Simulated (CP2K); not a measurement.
**AM1 run of BH2O2F (SMILES OB(O)F)**

What is the energy difference between two shapes of BH2O2F at AM1? 

The calculation is run with CP2K 2026.2.

1 further run of the same task is left out (it didn't finish).

## (1) The structure to begin with

BH2O2F has 6 atoms, charge 0, and is taken as a singlet. SMILES: `OB(O)F`. The shape is that of a PBE0-D4/def2-TZVP optimisation. This is one conformer, not always the lowest.

Bond lengths: O1–B2 1.361 Å, B2–O3 1.351 Å, B2–F4 1.333 Å, O1–H5 0.960 Å, O3–H6 0.960 Å. Angles: O1–B2–O3 121.6°, O1–B2–F4 120.5°, O3–B2–F4 117.9°, B2–O1–H5 113.1°, B2–O3–H6 112.5°.

## (2) The energy at AM1

Contents of molecule.pdb:

```
HETATM    1 O    MOL A   1      -0.478   0.971  -0.208  1.00  0.00           O
HETATM    2 B    MOL A   1      -0.024  -0.308  -0.106  1.00  0.00           B
HETATM    3 O    MOL A   1       0.989  -0.635   0.726  1.00  0.00           O
HETATM    4 F    MOL A   1      -0.573  -1.281  -0.833  1.00  0.00           F
HETATM    5 H    MOL A   1      -1.199   1.066  -0.834  1.00  0.00           H
HETATM    6 H    MOL A   1       1.326   0.122   1.210  1.00  0.00           H
END
```

Contents of job.inp:

```
&global
   project job
   run_type ENERGY
   print_level MEDIUM
&end global
&force_eval
   method QS
   &dft
      &qs
         method AM1
         eps_default 1.0E-10
         &se
            &coulomb
               cutoff [angstrom] 50
               rc_range [angstrom] 0
            &end coulomb
            &exchange
               cutoff [angstrom] 50
               rc_range [angstrom] 0
            &end exchange
         &end se
      &end qs
      &poisson
         periodic NONE
         poisson_solver ANALYTIC
      &end poisson
      &scf
         scf_guess ATOMIC
         eps_scf 1.0E-06
         max_scf 40
         &ot
            minimizer DIIS
            preconditioner FULL_ALL
         &end ot
         &outer_scf
            eps_scf 1.0E-06
            max_scf 8
         &end outer_scf
      &end scf
      &print
         &moments
            periodic F
            reference COM
            max_moment 1
         &end moments
         &mo_cubes
            nlumo 3
            nhomo -1
            write_cube F
         &end mo_cubes
         &hirshfeld OFF
         &end hirshfeld
      &end print
   &end dft
   &subsys
      &cell
         abc 14.5 14.3 14
         periodic NONE
      &end cell
      &topology
         coord_file_name molecule.pdb
         coord_file_format PDB
         conn_file_format OFF
         &center_coordinates
         &end center_coordinates
      &end topology
   &end subsys
&end force_eval
```

On the command line:

```sh
OMP_NUM_THREADS=1 cp2k.psmp job.inp > job.out
```

Output:

```text
CP2K| version string:                                       CP2K version 2026.2
[...]
 GLOBAL| Method name                                                        CP2K
[...]
 GLOBAL| Run type                                                         ENERGY
[...]
                             - Atoms:                                          6
[...]
                             - Spherical basis functions:                     18
[...]
 Number of electrons:                                                         24
[...]
     1 OT DIIS     0.15E+00    0.0     0.49822572       -40.8095046063 -4.08E+01
[...]
     3 OT DIIS     0.15E+00    0.0     0.00000081       -45.1456517457 -8.30E-10
  *** SCF run converged in     3 steps ***
  Core-core repulsion energy [eV]:                           1490.62112519606853
  Core Hamiltonian energy [eV]:                             -2051.34971222216836
  Two-electron integral energy [eV]:                        -1335.49414416173704
  Electronic energy [eV]:                                   -2719.09678430303666
  Total energy [eV]:                                        -1228.47565910696812
  Atomic reference energy [eV]:                              1217.38755606291420
  Heat of formation [kcal/mol]:                              -255.69775087131401
[...]
 SE_DIPOLE| Moment [Debye]          0.42820731      -1.56148614       0.01132482
 SE_DIPOLE| Derivative [a.u.]       0.00000000       0.00000000       0.00000000
 *** WARNING in qs_scf_post_se.F:140 :: Printing of MO cube files not ***
 *** implemented for Semi-Empirical method.                           ***
 ENERGY| Total FORCE_EVAL ( QS ) energy [hartree]            -45.145651745711561
[...]
```

Wall time 0.58 s (1 thread of Arm Neoverse V1, shared host).

## (3) The distorted shape at the same level

Contents of molecule.pdb:

```
HETATM    1 O    MOL A   1      -0.524   1.002  -0.312  1.00  0.00           O
HETATM    2 B    MOL A   1      -0.167  -0.459  -0.079  1.00  0.00           B
HETATM    3 O    MOL A   1       1.062  -0.602   0.783  1.00  0.00           O
HETATM    4 F    MOL A   1      -0.588  -1.110  -0.717  1.00  0.00           F
HETATM    5 H    MOL A   1      -1.234   1.096  -0.865  1.00  0.00           H
HETATM    6 H    MOL A   1       1.381   0.115   1.243  1.00  0.00           H
END
```

Contents of mol.inp:

```
&GLOBAL
    PROJECT mol
    RUN_TYPE ENERGY
    PRINT_LEVEL MEDIUM
&END GLOBAL

&FORCE_EVAL
    METHOD Quickstep
    &DFT
        CHARGE 0
        MULTIPLICITY 1
        &QS
            METHOD AM1
            EPS_DEFAULT 1.0E-10
            &SE
                &COULOMB
                    CUTOFF [angstrom] 50
                    RC_RANGE [angstrom] 0
                &END COULOMB
                &EXCHANGE
                    CUTOFF [angstrom] 50
                    RC_RANGE [angstrom] 0
                &END EXCHANGE
            &END SE
        &END QS
        &POISSON
            PERIODIC NONE
            POISSON_SOLVER ANALYTIC
        &END POISSON
        &SCF
            SCF_GUESS ATOMIC
            EPS_SCF 1.0E-06
            MAX_SCF 40
            &OT ON
                MINIMIZER DIIS
                PRECONDITIONER FULL_ALL
            &END OT
            &OUTER_SCF
                EPS_SCF 1.0E-06
                MAX_SCF 8
            &END OUTER_SCF
        &END SCF
        &PRINT
            &MOMENTS
                PERIODIC F
                REFERENCE COM
                MAX_MOMENT 1
            &END MOMENTS
            &MO_CUBES
                NLUMO 3
                NHOMO -1
                WRITE_CUBE F
            &END MO_CUBES
            &HIRSHFELD OFF
            &END HIRSHFELD
        &END PRINT
    &END DFT
    &SUBSYS
        &CELL
            ABC [angstrom] 14.6 14.2 14.1
            PERIODIC NONE
        &END CELL
        &TOPOLOGY
            COORD_FILE_NAME molecule.pdb
            COORD_FILE_FORMAT PDB
            CONN_FILE_FORMAT OFF
            &CENTER_COORDINATES
            &END CENTER_COORDINATES
        &END TOPOLOGY
    &END SUBSYS
&END FORCE_EVAL
```

On the command line:

```sh
OMP_NUM_THREADS=1 cp2k.psmp mol.inp > mol.out
```

Output:

```text
CP2K| version string:                                       CP2K version 2026.2
[...]
 GLOBAL| Method name                                                        CP2K
[...]
 GLOBAL| Run type                                                         ENERGY
[...]
                             - Atoms:                                          6
[...]
                             - Spherical basis functions:                     18
[...]
 Number of electrons:                                                         24
[...]
     1 OT DIIS     0.15E+00    0.0     0.48942600       -40.4688416690 -4.05E+01
[...]
     4 OT DIIS     0.15E+00    0.0     0.00000044       -44.9026182799 -2.41E-10
  *** SCF run converged in     4 steps ***
  Core-core repulsion energy [eV]:                           1524.30965426519560
  Core Hamiltonian energy [eV]:                             -2054.20753137310794
  Two-electron integral energy [eV]:                        -1383.92901014067320
  Electronic energy [eV]:                                   -2746.17203644344499
  Total energy [eV]:                                        -1221.86238217824916
  Atomic reference energy [eV]:                              1217.38755606291420
  Heat of formation [kcal/mol]:                              -103.19194984798824
[...]
 SE_DIPOLE| Moment [Debye]          1.60438301       0.84565772       0.74457167
 SE_DIPOLE| Derivative [a.u.]       0.00000000       0.00000000       0.00000000
 *** WARNING in qs_scf_post_se.F:140 :: Printing of MO cube files not ***
 *** implemented for Semi-Empirical method.                           ***
 ENERGY| Total FORCE_EVAL ( QS ) energy [hartree]            -44.902618279880471
[...]
```

Run time: 0.6 s. Hardware: 1 thread of Arm Neoverse V1, shared host.

## (4) Summary of results

Level: AM1.

| quantity | value |
| --- | --- |
| first shape: total energy | -45.14565 Eh |
| first shape: dipole moment | 1.62 D |
| first shape: heat of formation | -255.7 kcal/mol |
| distorted shape: total energy | -44.90262 Eh |
| distorted shape: dipole moment | 1.96 D |
| distorted shape: heat of formation | -103.2 kcal/mol |
| energy change with the atoms displaced | 6.613 eV |

In words: With the atoms displaced the energy rises by 6.61 eV (638 kJ/mol). The first shape isn't relaxed at this level, so the change isn't measured from a minimum.
